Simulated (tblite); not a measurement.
# GFN2-xTB run of C2H3BO2 (SMILES OBC#CO)

Aim: the vertical singlet–triplet gap of C2H3BO2 at GFN2-xTB, from 2 runs. Input form: a Python script.

Program for the calculation: tblite 0.8.0.

18 further runs of the same task are left out: 18 set aside as unsound or not needed.

## Step 1: Starting point

The species is C2H3BO2 (8 atoms), meant as a singlet with charge 0. SMILES: `OBC#CO`. Geometry: relaxed at GFN2-xTB. This is one conformer, not always the lowest.

Bond lengths: O1–B2 1.338 Å, B2–C3 1.515 Å, C3–C4 1.207 Å, C4–O5 1.303 Å, O1–H6 0.958 Å, B2–H7 1.173 Å, O5–H8 0.965 Å. Angles: O1–B2–C3 123.3°, B2–C3–C4 178.1°, C3–C4–O5 177.7°, O1–B2–H7 116.2°, C3–B2–H7 120.5°, B2–O1–H6 116.8°, C4–O5–H8 111.7°.

## Step 2: Energy and forces at GFN2-xTB

File calc.py:

```python
import json
import numpy as np
from tblite.interface import Calculator

symbols = ["O", "B", "C", "C", "O", "H", "H", "H"]
numbers = np.array([8, 5, 6, 6, 8, 1, 1, 1])
positions = np.array([  # bohr
    [0.354985, 3.921919, -1.685579],
    [1.675752, 1.948686, -0.815492],
    [0.455972, -0.434656, 0.198497],
    [-0.445560, -2.363991, 1.015803],
    [-1.326852, -4.478027, 1.917486],
    [-1.448305, 3.777071, -1.644515],
    [3.883652, 2.146937, -0.871523],
    [-3.149644, -4.517938, 1.885323],
])

tb = Calculator("GFN2-xTB", numbers, positions, charge=0, uhf=0)
tb.set("verbosity", 0)
tb.set("accuracy", 0.1)
tb.add("spin-polarization", 1.0)
wfn = tb.singlepoint()

print(f"Energy: {wfn.get('energy') * 2625.4996:.8f} kJ/mol")
eps = np.atleast_2d(wfn.get("orbital-energies")) * 27.211386
occ = np.atleast_2d(wfn.get("orbital-occupations"))
filled = occ.sum(axis=0) if eps.shape[0] == 1 else occ[0]
homo = np.nonzero(filled > 0.5)[0].max()
print(f"HOMO {eps[0, homo]:.4f} eV")
if homo + 1 < eps.shape[1]:
    print(f"LUMO {eps[0, homo + 1]:.4f} eV, gap {eps[0, homo + 1] - eps[0, homo]:.4f} eV")
mu = wfn.get("dipole") * 2.541746
print(f"|mu|: {np.linalg.norm(mu):.4f} D, components " + " ".join(f"{c:.4f}" for c in mu))
q = wfn.get("charges")
g = wfn.get("gradient")
print("atom     charge      dE/dx        dE/dy        dE/dz   (Eh/bohr)")
for i, s in enumerate(symbols):
    print(f"{s:<2}{i + 1:<3} {q[i]:9.4f} {g[i, 0]:12.7f} {g[i, 1]:12.7f} {g[i, 2]:12.7f}")
print(f"gradient norm {np.linalg.norm(g):.6f} Eh/bohr")
out = {k: np.asarray(wfn.get(k)).tolist() for k in ("energy", "gradient", "charges", "dipole", "orbital-energies", "orbital-occupations")}
out.update(symbols=symbols, positions=(positions * 0.529177210903).tolist())
json.dump(out, open("results.json", "w"))
```

Command:

```console
$ python calc.py
```

The program printed:

```text
Energy: -39773.80879999 kJ/mol
HOMO -10.6313 eV
LUMO -5.8545 eV, gap 4.7768 eV
|mu|: 3.9179 D, components -3.8683 -0.5954 0.1788
atom     charge      dE/dx        dE/dy        dE/dz   (Eh/bohr)
O 1     -0.4226   -0.0001315   -0.0000175   -0.0000090
B 2      0.3268    0.0000854   -0.0001260    0.0000148
C 3     -0.1936   -0.0005358   -0.0000713    0.0000750
C 4      0.1038    0.0006083    0.0000472   -0.0000754
O 5     -0.3282   -0.0000297    0.0001652    0.0000015
H 6      0.2925    0.0001301    0.0000460    0.0000142
H 7     -0.0826   -0.0000076    0.0000016    0.0000059
H 8      0.3038   -0.0001191   -0.0000451   -0.0000270
gradient norm 0.000884 Eh/bohr
```

Run time: 0.2 s. Hardware: 1 thread of Intel Xeon at 2.70GHz, shared host.

## Step 3: The triplet

File calc.py:

```python
import json
import numpy as np
from tblite.interface import Calculator

symbols = ["O", "B", "C", "C", "O", "H", "H", "H"]
numbers = np.array([8, 5, 6, 6, 8, 1, 1, 1])
positions = np.array([  # bohr
    [0.354985, 3.921919, -1.685579],
    [1.675752, 1.948686, -0.815492],
    [0.455972, -0.434656, 0.198497],
    [-0.445560, -2.363991, 1.015803],
    [-1.326852, -4.478027, 1.917486],
    [-1.448305, 3.777071, -1.644515],
    [3.883652, 2.146937, -0.871523],
    [-3.149644, -4.517938, 1.885323],
])

tb = Calculator("GFN2-xTB", numbers, positions, charge=0, uhf=2)
tb.set("accuracy", 0.1)
tb.add("spin-polarization", 1.0)
sp = tb.singlepoint()

print(f"Energy: {sp.get('energy') * 27.211386:.8f} eV")
eps = np.atleast_2d(sp.get("orbital-energies")) * 27.211386
occ = np.atleast_2d(sp.get("orbital-occupations"))
filled = occ.sum(axis=0) if eps.shape[0] == 1 else occ[0]
homo = np.nonzero(filled > 0.5)[0].max()
print(f"HOMO {eps[0, homo]:.4f} eV")
if homo + 1 < eps.shape[1]:
    print(f"LUMO {eps[0, homo + 1]:.4f} eV, gap {eps[0, homo + 1] - eps[0, homo]:.4f} eV")
mu = sp.get("dipole") * 2.541746
print(f"Dipole moment: {np.linalg.norm(mu):.4f} D, components " + " ".join(f"{c:.4f}" for c in mu))
q = sp.get("charges")
g = sp.get("gradient")
print("atom     charge      dE/dx        dE/dy        dE/dz   (Eh/bohr)")
for i, s in enumerate(symbols):
    print(f"{s:<2}{i + 1:<3} {q[i]:9.4f} {g[i, 0]:12.7f} {g[i, 1]:12.7f} {g[i, 2]:12.7f}")
print(f"gradient norm {np.linalg.norm(g):.6f} Eh/bohr")
out = {k: np.asarray(sp.get(k)).tolist() for k in ("energy", "gradient", "charges", "dipole", "orbital-energies", "orbital-occupations")}
out.update(symbols=symbols, positions=(positions * 0.529177210903).tolist())
json.dump(out, open("results.json", "w"))
```

Command:

```console
$ python calc.py
```

The program printed:

```text
------------------------------------------------------------
  cycle        total energy    energy error   density error
------------------------------------------------------------
      1     -14.85408528562  -1.5057288E+01   2.6427630E-01
      2     -14.94054811017  -8.6462825E-02   1.4612326E-01
      3     -14.92144368091   1.9104429E-02   7.6407642E-02
      4     -14.95951180815  -3.8068127E-02   3.7830656E-02
      5     -14.96712950348  -7.6176953E-03   2.6494344E-02
      6     -14.96824121396  -1.1117105E-03   1.1319070E-02
      7     -14.96189340838   6.3478056E-03   3.7282719E-02
      8     -14.96928449646  -7.3910881E-03   3.6421056E-03
      9     -14.96933411015  -4.9613688E-05   2.5167529E-03
     10     -14.96920177419   1.3233596E-04   4.8310166E-03
     11     -14.96936190464  -1.6013046E-04   3.2916431E-04
     12     -14.96936120039   7.0425322E-07   4.6753793E-04
     13     -14.96936218284  -9.8244758E-07   1.8685143E-04
     14     -14.96936230518  -1.2233677E-07   5.9830600E-05
     15     -14.96936232554  -2.0367775E-08   1.4212784E-05
     16     -14.96936232664  -1.0912853E-09   1.8730505E-06
------------------------------------------------------------

 total:                                   0.007 sec
Energy: -407.33709644 eV
HOMO -5.6442 eV
LUMO -4.5054 eV, gap 1.1388 eV
Dipole moment: 3.3572 D, components -3.0552 -1.3026 0.4897
atom     charge      dE/dx        dE/dy        dE/dz   (Eh/bohr)
O 1     -0.4570    0.0242394   -0.0432866    0.0191739
B 2      0.2111    0.0071896    0.0563770   -0.0245171
C 3     -0.1338   -0.0647799   -0.1153282    0.0485388
C 4      0.0774    0.0320652    0.0795333   -0.0329830
O 5     -0.3167    0.0129655    0.0181891   -0.0086659
H 6      0.2829   -0.0045845   -0.0001347   -0.0002337
H 7      0.0212   -0.0060857    0.0035618   -0.0013832
H 8      0.3149   -0.0010096    0.0010885    0.0000702
gradient norm 0.188689 Eh/bohr
```

Run time: 0.21 s. Hardware: 1 thread of Intel Xeon at 2.70GHz, shared host.

## Step 4: Outcome

At GFN2-xTB:

| quantity | value |
| --- | --- |
| singlet: total energy | -15.14904 Eh |
| singlet: dipole moment | 3.92 D |
| singlet: HOMO energy | -10.63 eV |
| singlet: LUMO energy | -5.85 eV |
| singlet: HOMO–LUMO gap | 4.78 eV |
| singlet: largest force on an atom | 0.032 eV/Å |
| triplet: total energy | -14.96936 Eh |
| triplet: dipole moment | 3.36 D |
| triplet: HOMO energy (as the program lists it) | -5.64 eV |
| triplet: LUMO energy (as the program lists it) | -4.51 eV |
| triplet: largest force on an atom | 7.245 eV/Å |
| vertical energy of the triplet above the singlet | 4.889 eV |

At this shape the triplet lies 4.89 eV (472 kJ/mol) above the singlet. Mulliken charges (singlet) run from -0.42 on O1 to +0.33 on B2. Mulliken charges (triplet) run from -0.46 on O1 to +0.31 on H8.
